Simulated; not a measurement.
# Ag2AsI: what a guessed cell relaxes into, part 3 of 3

Where does this trial cell of Ag2AsI go when cell and atoms are let free?

DFT PBE, scalar-relativistic, plane waves, PAW. Earlier steps stand in the parts before.

### Step 5. Changing settings: mp_grid.grid [18, 18, 1]

input.yaml

```yaml
crystal:
  lattice:
    - [4.086382898, 0.0, 0.0]
    - [0.0, 4.086382898, 0.0]
    - [0.0, 0.0, 31.5578537528]
  atoms:
    - { symbol: Ag, position: [0.0, 0.0, 0.2912030848] }
    - { symbol: Ag, position: [0.5, 0.5, 0.2912030848] }
    - { symbol: As, position: [0.0, 0.5, 0.3445153604] }
    - { symbol: I, position: [0.5, 0.0, 0.2214455423] }
  periodic: [true, true, false]
basis:
  ecutwfc: 420
kpoints:
  mp_grid: { grid: [18, 18, 1] }
hamiltonian:
  xc: pbe
scf:
  occupations: { method: gaussian, width: 0.1 }
output:
  forces: true
  eigenvalues: true
  stress: true
```

Run with:

```
> dft run input.yaml --threads 1 --pin off --max-ram 2048MiB --backend cpu --events-out ev --progress --plain --runs-dir out
```

What it wrote, cut to the lines that bear on the results:

```text
Warning: RAYON_NUM_THREADS=1 ignored (pool sized by the plan → 1); use --threads N
[...]
Pseudopotentials: kind: paw
Pseudopotential: Ag, paw, valence charge 19, recommended cutoff 420 eV (normal), Ag.paw
Pseudopotential: As, paw, valence charge 15, recommended cutoff 420 eV (normal), As.paw
Pseudopotential: I, paw, valence charge 17, recommended cutoff 420 eV (normal), I.paw
Functional definition: PBE
[...]
Crystal: 4 atoms, lattice volume = 526.970 Å³
[...]
  atom   2  Ag    -0.00000000     0.00000000     0.00945800
  atom   3  As    -0.00000000     0.00000000    -0.02672124
  atom   4  I      0.00000000     0.00000000     0.00780339
[...]
--- 2D stress c σ (N/m, compression-positive) ---
        0.039483       0.000000       0.000000
        0.000000       0.039483       0.000000
        0.000000       0.000000       0.000000
  P = ½ c Tr σ = 0.0395 N/m
--- Band table (eV; the first three rows and the last of 55) ---
[...]
  ° read free of the cell's end (the report's vacuum.weakly_bound_levels)
```

Wall time 1.7 min (1 thread of Arm Neoverse V2, shared host); peak memory 1.1 GiB.

| run | ending | energy change | gap (eV) | force (eV/Å) | cycles | time |
| --- | --- | --- | --- | --- | --- | --- |
| step 4 | converged | 0 | 0.00 | 0.00 | - | 5.7 min |
| variant | converged | +0.6 meV/atom | 0.00 | 0.03 | 8 | 1.7 min |

Changing the k-point mesh moves the energy by +0.6 meV/atom, and the largest force goes from 0.00 to 0.03 eV/Å. The energy is not variational in the mesh, so the sign tells nothing.

### Step 6. What came out

This closing draws on all 3 parts. Changes of volume or cell count from the first structure of part 1.

| quantity | value |
| --- | --- |
| symmetry at the end (tolerance 0.05 Å) | layer group p4mm (No. 55) |
| relaxed cell | a = 4.086 Å, b = 4.086 Å, γ = 90.0° |
| area | 4.17 Å²/atom |
| thickness between outermost nuclei | 3.88 Å |
| energy over the elements | +0.21 eV/atom |
| gap on the mesh | none (metal) |

**Reading.** The layer group p4mm (No. 55) is kept, and the area per atom shrinks by 8.9 % from the first guess. With a positive formation energy it can't be a ground state. No finished test with a distortion of lower symmetry is shown, so the end may be a saddle point. The runs treat I without spin-orbit coupling.
